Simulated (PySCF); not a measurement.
# C₄H₅BO: core binding energies at several levels of theory, part 3 of 4

PySCF 2.14.0. Atoms count from 0. The steps go on from the part before.

### Step 7. Core holes by ΔSCF: HF, X2C

The job: settings as JSON, then the geometry in Å.

```
{"job": {"kind": "xps", "xc": "HF"}, "charge": 0, "multiplicity": 1}
B      2.115831     0.088587    -0.072224
C      0.592067     0.033015    -0.095581
C     -0.395162     0.805769     0.626048
C     -1.611130     0.358402     0.227559
O     -1.466138    -0.637050    -0.691080
C     -0.160465    -0.821771    -0.874604
H      2.700659     0.878156     0.632894
H      2.751570    -0.668153    -0.770763
H     -0.197995     1.593616     1.350156
H     -2.634761     0.621611     0.480326
H      0.123189    -1.593386    -1.588185
```

With the program's defaults for keys left out, this is: delta-SCF UKS HF, pcX-2 on the ionised atom, pcseg-1 elsewhere, spin-free X2C.

The log of the run:

```text
ground state, core basis on atom 0 (B), 140 functions
  cycle   1  E = -253.85163361  |g| = 5.27e-01
  cycle   2  E = -253.93181323  |g| = 2.27e-01
  cycle   3  E = -253.94390643  |g| = 6.84e-02
  cycle   4  E = -253.94552666  |g| = 1.18e-02
  cycle   5  E = -253.94558050  |g| = 3.84e-03
  cycle   6  E = -253.94558865  |g| = 1.35e-03
  cycle   7  E = -253.94559024  |g| = 4.18e-04
  E(ground) = -253.94559024 Eh
hole in B 1s of atom 0
  cycle   1  E = -246.34346864  |g| = 1.14e+00
  cycle   2  E = -246.48782680  |g| = 7.19e-01
  cycle   3  E = -246.72734297  |g| = 2.17e-01
  cycle   4  E = -246.75344143  |g| = 4.29e-02
  cycle   5  E = -246.75588657  |g| = 2.38e-02
  cycle   6  E = -246.75787252  |g| = 2.14e-02
  cycle   7  E = -246.75934941  |g| = 2.17e-02
  cycle   8  E = -246.75922263  |g| = 2.17e-02
  cycle   9  E = -246.75379511  |g| = 1.74e-02
  cycle  10  E = -246.75210591  |g| = 1.64e-02
  cycle  11  E = -246.75197387  |g| = 9.65e-03
  cycle  12  E = -246.75213484  |g| = 4.05e-03
  cycle  13  E = -246.75218131  |g| = 3.00e-03
  cycle  14  E = -246.75220400  |g| = 2.30e-03
  cycle  15  E = -246.75221090  |g| = 2.25e-03
  cycle  16  E = -246.75221972  |g| = 1.41e-03
  cycle  17  E = -246.75223705  |g| = 1.37e-03
  cycle  18  E = -246.75225011  |g| = 9.78e-04
  cycle  19  E = -246.75226090  |g| = 7.96e-04
  cycle  20  E = -246.75227004  |g| = 5.31e-04
  cycle  21  E = -246.75227353  |g| = 3.14e-04
  E(ion) = -246.75227353 Eh   <S^2> = 0.8530   hole on atom = 1.000   binding energy = 195.740 eV
ground state, core basis on atom 1 (C), 140 functions
  cycle   1  E = -253.95741408  |g| = 3.07e-02
  cycle   2  E = -253.95755691  |g| = 5.55e-03
  cycle   3  E = -253.95756643  |g| = 2.86e-03
  cycle   4  E = -253.95756849  |g| = 6.00e-04
  cycle   5  E = -253.95756864  |g| = 2.79e-04
  E(ground) = -253.95756864 Eh
hole in C 1s of atom 1
  cycle   1  E = -242.73644170  |g| = 1.51e+00
  cycle   2  E = -243.02640796  |g| = 8.90e-01
  cycle   3  E = -243.29290452  |g| = 1.53e-01
  cycle   4  E = -243.30244858  |g| = 5.19e-02
  cycle   5  E = -243.30386654  |g| = 1.91e-02
  cycle   6  E = -243.30449966  |g| = 1.19e-02
  cycle   7  E = -243.30493252  |g| = 7.71e-03
  cycle   8  E = -243.30520002  |g| = 5.46e-03
  cycle   9  E = -243.30537757  |g| = 3.93e-03
  cycle  10  E = -243.30551642  |g| = 2.63e-03
  cycle  11  E = -243.30557741  |g| = 1.89e-03
  cycle  12  E = -243.30560367  |g| = 1.54e-03
  cycle  13  E = -243.30562765  |g| = 1.27e-03
  cycle  14  E = -243.30564476  |g| = 1.05e-03
  cycle  15  E = -243.30565912  |g| = 8.10e-04
  cycle  16  E = -243.30566998  |g| = 5.34e-04
  cycle  17  E = -243.30567427  |g| = 2.20e-04
  E(ion) = -243.30567427 Eh   <S^2> = 0.8567   hole on atom = 1.000   binding energy = 289.853 eV
ground state, core basis on atom 2 (C), 140 functions
  cycle   1  E = -253.95746024  |g| = 2.90e-02
  cycle   2  E = -253.95757193  |g| = 6.08e-03
  cycle   3  E = -253.95758229  |g| = 2.95e-03
  cycle   4  E = -253.95758462  |g| = 5.27e-04
  cycle   5  E = -253.95758480  |g| = 2.82e-04
  E(ground) = -253.95758480 Eh
hole in C 1s of atom 2
  cycle   1  E = -242.71300371  |g| = 1.50e+00
  cycle   2  E = -243.00388415  |g| = 8.94e-01
  cycle   3  E = -243.27039849  |g| = 1.51e-01
  cycle   4  E = -243.28021778  |g| = 5.30e-02
  cycle   5  E = -243.28189332  |g| = 2.24e-02
  cycle   6  E = -243.28293337  |g| = 1.51e-02
  cycle   7  E = -243.28377358  |g| = 1.09e-02
  cycle   8  E = -243.28436944  |g| = 8.58e-03
  cycle   9  E = -243.28494632  |g| = 5.58e-03
  cycle  10  E = -243.28526393  |g| = 2.79e-03
  cycle  11  E = -243.28531439  |g| = 1.59e-03
  cycle  12  E = -243.28532493  |g| = 1.28e-03
  cycle  13  E = -243.28533552  |g| = 1.10e-03
  cycle  14  E = -243.28534534  |g| = 9.21e-04
  cycle  15  E = -243.28535622  |g| = 7.05e-04
  cycle  16  E = -243.28536306  |g| = 5.30e-04
  cycle  17  E = -243.28536650  |g| = 2.97e-04
  E(ion) = -243.28536650 Eh   <S^2> = 0.9283   hole on atom = 1.000   binding energy = 290.406 eV
ground state, core basis on atom 3 (C), 140 functions
  cycle   1  E = -253.95982655  |g| = 3.08e-02
  cycle   2  E = -253.95993625  |g| = 7.67e-03
  cycle   3  E = -253.95994798  |g| = 4.15e-03
  cycle   4  E = -253.95995201  |g| = 5.69e-04
  cycle   5  E = -253.95995213  |g| = 3.12e-04
  E(ground) = -253.95995213 Eh
hole in C 1s of atom 3
  cycle   1  E = -242.66082015  |g| = 1.50e+00
  cycle   2  E = -242.93430157  |g| = 9.46e-01
  cycle   3  E = -243.22892613  |g| = 1.37e-01
  cycle   4  E = -243.23887417  |g| = 3.90e-02
  cycle   5  E = -243.24034098  |g| = 2.21e-02
  cycle   6  E = -243.24144079  |g| = 1.34e-02
  cycle   7  E = -243.24207701  |g| = 9.04e-03
  cycle   8  E = -243.24241396  |g| = 7.31e-03
  cycle   9  E = -243.24276076  |g| = 5.06e-03
  cycle  10  E = -243.24299248  |g| = 3.30e-03
  cycle  11  E = -243.24307248  |g| = 2.26e-03
  cycle  12  E = -243.24311026  |g| = 1.24e-03
  cycle  13  E = -243.24312237  |g| = 5.51e-04
  cycle  14  E = -243.24312380  |g| = 2.86e-04
  E(ion) = -243.24312380 Eh   <S^2> = 0.9038   hole on atom = 1.000   binding energy = 291.620 eV
ground state, core basis on atom 4 (O), 140 functions
  cycle   1  E = -253.98756365  |g| = 3.84e-02
  cycle   2  E = -253.98769772  |g| = 1.01e-02
  cycle   3  E = -253.98771360  |g| = 6.06e-03
  cycle   4  E = -253.98772047  |g| = 7.05e-04
  cycle   5  E = -253.98772068  |g| = 3.62e-04
  E(ground) = -253.98772068 Eh
hole in O 1s of atom 4
  cycle   1  E = -233.33108735  |g| = 2.21e+00
  cycle   2  E = -233.80478104  |g| = 1.24e+00
  cycle   3  E = -234.15132817  |g| = 1.41e-01
  cycle   4  E = -234.15834363  |g| = 5.19e-02
  cycle   5  E = -234.15970361  |g| = 1.60e-02
  cycle   6  E = -234.15999942  |g| = 6.68e-03
  cycle   7  E = -234.16005647  |g| = 2.54e-03
  cycle   8  E = -234.16006813  |g| = 1.35e-03
  cycle   9  E = -234.16007468  |g| = 1.09e-03
  cycle  10  E = -234.16008075  |g| = 1.01e-03
  cycle  11  E = -234.16008824  |g| = 9.38e-04
  cycle  12  E = -234.16009883  |g| = 9.00e-04
  cycle  13  E = -234.16010094  |g| = 9.14e-04
  cycle  14  E = -234.16009715  |g| = 7.30e-04
  cycle  15  E = -234.16009558  |g| = 3.13e-04
  E(ion) = -234.16009558 Eh   <S^2> = 0.7731   hole on atom = 1.000   binding energy = 539.537 eV
ground state, core basis on atom 5 (C), 140 functions
  cycle   1  E = -253.95915986  |g| = 4.90e-02
  cycle   2  E = -253.95939813  |g| = 2.99e-02
  cycle   3  E = -253.95955471  |g| = 4.42e-03
  cycle   4  E = -253.95955924  |g| = 1.16e-03
  cycle   5  E = -253.95955966  |g| = 3.86e-04
  E(ground) = -253.95955966 Eh
hole in C 1s of atom 5
  cycle   1  E = -242.63768398  |g| = 1.50e+00
  cycle   2  E = -242.87190121  |g| = 1.02e+00
  cycle   3  E = -243.21459120  |g| = 1.45e-01
  cycle   4  E = -243.22662414  |g| = 4.56e-02
  cycle   5  E = -243.22865853  |g| = 2.61e-02
  cycle   6  E = -243.23038024  |g| = 1.72e-02
  cycle   7  E = -243.23155687  |g| = 1.34e-02
  cycle   8  E = -243.23228781  |g| = 1.21e-02
  cycle   9  E = -243.23359982  |g| = 9.97e-03
  cycle  10  E = -243.23513519  |g| = 6.22e-03
  cycle  11  E = -243.23533322  |g| = 4.24e-03
  cycle  12  E = -243.23547259  |g| = 2.52e-03
  cycle  13  E = -243.23551818  |g| = 1.29e-03
  cycle  14  E = -243.23552082  |g| = 8.37e-04
  cycle  15  E = -243.23552398  |g| = 2.01e-04
  E(ion) = -243.23552398 Eh   <S^2> = 1.1305   hole on atom = 1.000   binding energy = 291.816 eV
```

Wall time 51 s (1 thread of Arm Neoverse N1, shared host); peak memory 0.53 GiB.

Binding energies by hole, beside the orbital energy of the ground state; the difference holds orbital relaxation and, for a density functional, its self-interaction error:

| hole | stands for | environment | ΔSCF (eV) | −ε (eV) | ⟨S²⟩ |
| --- | --- | --- | --- | --- | --- |
| B1s on B0 | B0 | boron bonded to C, 2 H | 195.74 (doubtful) | 206.9 | 0.853 |
| C1s on C1 | C1 | substituted aromatic carbon | 289.85 (doubtful) | 305.3 | 0.857 |
| C1s on C2 | C2 | aromatic CH | 290.41 (doubtful) | 306.0 | 0.928 |
| C1s on C3 | C3 | aromatic CH next to the ring oxygen | 291.62 (doubtful) | 307.5 | 0.904 |
| O1s on O4 | O4 | aromatic ring oxygen | 539.54 | 562.1 | 0.773 |
| C1s on C5 | C5 | aromatic CH next to the ring oxygen | 291.82 (doubtful) | 308.1 | 1.131 |

Doubtful: the ion did not converge, its hole moved, or its ⟨S²⟩ is well above 0.75.

### Step 8. Core-electron binding energies: SCAN, X2C

Settings changed since step 7:

```diff
@@ -1,2 +1,2 @@
-{"job": {"kind": "xps", "xc": "HF"}, "charge": 0, "multiplicity": 1}
+{"job": {"kind": "xps", "basis": "pcX-1"}, "charge": 0, "multiplicity": 1}
 B      2.115831     0.088587    -0.072224
```

Level: delta-SCF UKS SCAN, pcX-1 on the ionised atom, pcseg-1 elsewhere, spin-free X2C.

The log of the run:

```text
ground state, core basis on atom 0 (B), 119 functions
  cycle   1  E = -255.34976677  |g| = 4.57e-01
  cycle   2  E = -255.26990231  |g| = 6.95e-01
  cycle   3  E = -255.39707740  |g| = 1.71e-01
  cycle   4  E = -255.40408356  |g| = 7.61e-02
  cycle   5  E = -255.40532164  |g| = 2.00e-02
  cycle   6  E = -255.40539597  |g| = 7.93e-03
  cycle   7  E = -255.40540912  |g| = 3.04e-03
  cycle   8  E = -255.40541216  |g| = 1.00e-03
  cycle   9  E = -255.40541356  |g| = 3.67e-04
  E(ground) = -255.41659580 Eh
hole in B 1s of atom 0
  cycle   1  E = -247.80566659  |g| = 1.15e+00
  cycle   2  E = -246.14973108  |g| = 1.86e+00
  cycle   3  E = -247.95107741  |g| = 6.25e-01
  cycle   4  E = -248.16288798  |g| = 3.19e-01
  cycle   5  E = -248.20155631  |g| = 2.09e-01
  cycle   6  E = -248.22714892  |g| = 5.08e-02
  cycle   7  E = -248.23004443  |g| = 3.34e-02
  cycle   8  E = -248.23102899  |g| = 3.81e-02
  cycle   9  E = -248.23248243  |g| = 2.47e-02
  cycle  10  E = -248.23331979  |g| = 1.54e-02
  cycle  11  E = -248.23354484  |g| = 7.70e-03
  cycle  12  E = -248.23359958  |g| = 3.61e-03
  cycle  13  E = -248.23363050  |g| = 1.91e-03
  cycle  14  E = -248.23363568  |g| = 1.50e-03
  cycle  15  E = -248.23363575  |g| = 9.78e-04
  cycle  16  E = -248.23363741  |g| = 3.43e-04
  E(ion) = -248.24437513 Eh   <S^2> = 1.2659   hole on atom = 1.000   binding energy = 195.166 eV
ground state, core basis on atom 1 (C), 119 functions
  cycle   1  E = -255.40798262  |g| = 3.40e-02
  cycle   2  E = -255.40763461  |g| = 4.89e-02
  cycle   3  E = -255.40816764  |g| = 1.18e-02
  cycle   4  E = -255.40819157  |g| = 7.75e-03
  cycle   5  E = -255.40820752  |g| = 8.94e-04
  cycle   6  E = -255.40820833  |g| = 2.80e-04
  E(ground) = -255.41822263 Eh
hole in C 1s of atom 1
  cycle   1  E = -244.16854634  |g| = 1.52e+00
  cycle   2  E = -243.22835951  |g| = 1.98e+00
  cycle   3  E = -244.55745640  |g| = 6.32e-01
  cycle   4  E = -244.64311668  |g| = 4.65e-01
  cycle   5  E = -244.73769981  |g| = 9.13e-02
  cycle   6  E = -244.74070278  |g| = 3.03e-02
  cycle   7  E = -244.74116669  |g| = 1.03e-02
  cycle   8  E = -244.74123268  |g| = 6.54e-03
  cycle   9  E = -244.74127700  |g| = 3.16e-03
  cycle  10  E = -244.74129996  |g| = 2.97e-03
  cycle  11  E = -244.74131072  |g| = 1.13e-03
  cycle  12  E = -244.74131364  |g| = 5.39e-04
  cycle  13  E = -244.74131418  |g| = 2.04e-04
  E(ion) = -244.75093498 Eh   <S^2> = 0.7839   hole on atom = 1.000   binding energy = 290.272 eV
ground state, core basis on atom 2 (C), 119 functions
  cycle   1  E = -255.40823621  |g| = 4.54e-02
  cycle   2  E = -255.40757775  |g| = 6.76e-02
  cycle   3  E = -255.40868370  |g| = 6.07e-03
  cycle   4  E = -255.40868341  |g| = 6.39e-03
  cycle   5  E = -255.40869316  |g| = 1.52e-03
  cycle   6  E = -255.40869360  |g| = 5.15e-04
  cycle   7  E = -255.40869308  |g| = 1.43e-04
  E(ground) = -255.41835412 Eh
hole in C 1s of atom 2
  cycle   1  E = -244.15335254  |g| = 1.51e+00
  cycle   2  E = -243.25480918  |g| = 1.95e+00
  cycle   3  E = -244.54543151  |g| = 6.22e-01
  cycle   4  E = -244.62130292  |g| = 4.65e-01
  cycle   5  E = -244.72200964  |g| = 8.84e-02
  cycle   6  E = -244.72530457  |g| = 3.05e-02
  cycle   7  E = -244.72579621  |g| = 1.35e-02
  cycle   8  E = -244.72591802  |g| = 6.85e-03
  cycle   9  E = -244.72597591  |g| = 3.78e-03
  cycle  10  E = -244.72600988  |g| = 2.75e-03
  cycle  11  E = -244.72602199  |g| = 1.72e-03
  cycle  12  E = -244.72602409  |g| = 5.68e-04
  cycle  13  E = -244.72602445  |g| = 1.76e-04
  E(ion) = -244.73550022 Eh   <S^2> = 0.7927   hole on atom = 1.000   binding energy = 290.695 eV
ground state, core basis on atom 3 (C), 119 functions
  cycle   1  E = -255.40694467  |g| = 4.92e-02
  cycle   2  E = -255.40513845  |g| = 9.50e-02
  cycle   3  E = -255.40744406  |g| = 1.43e-02
  cycle   4  E = -255.40748364  |g| = 7.92e-03
  cycle   5  E = -255.40749496  |g| = 1.75e-03
  cycle   6  E = -255.40749521  |g| = 6.27e-04
  cycle   7  E = -255.40749664  |g| = 1.65e-04
  E(ground) = -255.41723206 Eh
hole in C 1s of atom 3
  cycle   1  E = -244.10310442  |g| = 1.51e+00
  cycle   2  E = -240.78986052  |g| = 2.76e+00
  cycle   3  E = -244.06897893  |g| = 1.09e+00
  cycle   4  E = -244.55866287  |g| = 5.60e-01
  cycle   5  E = -244.65242832  |g| = 2.31e-01
  cycle   6  E = -244.67204200  |g| = 1.19e-01
  cycle   7  E = -244.67997393  |g| = 2.34e-02
  cycle   8  E = -244.68025998  |g| = 1.03e-02
  cycle   9  E = -244.68032508  |g| = 4.75e-03
  cycle  10  E = -244.68034923  |g| = 2.22e-03
  cycle  11  E = -244.68036397  |g| = 1.40e-03
  cycle  12  E = -244.68037134  |g| = 7.81e-04
  cycle  13  E = -244.68037323  |g| = 5.54e-04
  cycle  14  E = -244.68037374  |g| = 1.69e-04
  E(ion) = -244.68951656 Eh   <S^2> = 0.7851   hole on atom = 1.000   binding energy = 291.916 eV
ground state, core basis on atom 4 (O), 119 functions
  cycle   1  E = -255.40932883  |g| = 3.69e-02
  cycle   2  E = -255.40845900  |g| = 6.38e-02
  cycle   3  E = -255.40952884  |g| = 1.44e-02
  cycle   4  E = -255.40956309  |g| = 9.34e-03
  cycle   5  E = -255.40958130  |g| = 1.85e-03
  cycle   6  E = -255.40958104  |g| = 4.21e-04
  E(ground) = -255.41700688 Eh
hole in O 1s of atom 4
  cycle   1  E = -234.72386179  |g| = 2.22e+00
  cycle   2  E = -233.44587504  |g| = 2.58e+00
  cycle   3  E = -235.03650298  |g| = 9.27e-01
  cycle   4  E = -235.24932737  |g| = 7.18e-01
  cycle   5  E = -235.54338688  |g| = 8.66e-02
  cycle   6  E = -235.54569348  |g| = 3.67e-02
  cycle   7  E = -235.54614251  |g| = 2.39e-02
  cycle   8  E = -235.54644722  |g| = 5.88e-03
  cycle   9  E = -235.54646887  |g| = 1.94e-03
  cycle  10  E = -235.54647205  |g| = 9.57e-04
  cycle  11  E = -235.54647395  |g| = 6.94e-04
  cycle  12  E = -235.54647582  |g| = 5.48e-04
  cycle  13  E = -235.54647790  |g| = 3.87e-04
  E(ion) = -235.55546588 Eh   <S^2> = 0.7631   hole on atom = 1.000   binding energy = 540.460 eV
ground state, core basis on atom 5 (C), 119 functions
  cycle   1  E = -255.40671144  |g| = 3.71e-02
  cycle   2  E = -255.40559705  |g| = 7.35e-02
  cycle   3  E = -255.40694975  |g| = 1.05e-02
  cycle   4  E = -255.40697108  |g| = 6.98e-03
  cycle   5  E = -255.40698311  |g| = 1.83e-03
  cycle   6  E = -255.40698628  |g| = 4.18e-04
  E(ground) = -255.41703188 Eh
hole in C 1s of atom 5
  cycle   1  E = -244.08962422  |g| = 1.51e+00
  cycle   2  E = -242.77980035  |g| = 2.19e+00
  cycle   3  E = -244.51897813  |g| = 5.48e-01
  cycle   4  E = -244.54919337  |g| = 4.61e-01
  cycle   5  E = -244.67007735  |g| = 1.05e-01
  cycle   6  E = -244.67419072  |g| = 5.53e-02
  cycle   7  E = -244.67551839  |g| = 2.85e-02
  cycle   8  E = -244.67587577  |g| = 7.19e-03
  cycle   9  E = -244.67593161  |g| = 3.70e-03
  cycle  10  E = -244.67597743  |g| = 2.59e-03
  cycle  11  E = -244.67600948  |g| = 1.81e-03
  cycle  12  E = -244.67602357  |g| = 1.34e-03
  cycle  13  E = -244.67602783  |g| = 5.81e-04
  cycle  14  E = -244.67602885  |g| = 1.85e-04
  E(ion) = -244.68540965 Eh   <S^2> = 0.8005   hole on atom = 1.000   binding energy = 292.022 eV
```

Wall time 57 s (1 thread of Arm Neoverse N1, shared host); peak memory 0.53 GiB.

Binding energies by hole, beside the orbital energy of the ground state; the difference holds orbital relaxation and, for a density functional, its self-interaction error:

| hole | stands for | environment | ΔSCF (eV) | −ε (eV) | ⟨S²⟩ |
| --- | --- | --- | --- | --- | --- |
| B1s on B0 | B0 | boron bonded to C, 2 H | 195.17 (doubtful) | 179.9 | 1.266 |
| C1s on C1 | C1 | substituted aromatic carbon | 290.27 | 273.5 | 0.784 |
| C1s on C2 | C2 | aromatic CH | 290.70 | 273.9 | 0.793 |
| C1s on C3 | C3 | aromatic CH next to the ring oxygen | 291.92 | 275.2 | 0.785 |
| O1s on O4 | O4 | aromatic ring oxygen | 540.46 | 518.8 | 0.763 |
| C1s on C5 | C5 | aromatic CH next to the ring oxygen | 292.02 | 275.6 | 0.801 |

Doubtful: the ion did not converge, its hole moved, or its ⟨S²⟩ is well above 0.75.

[end of part 3 of 4]
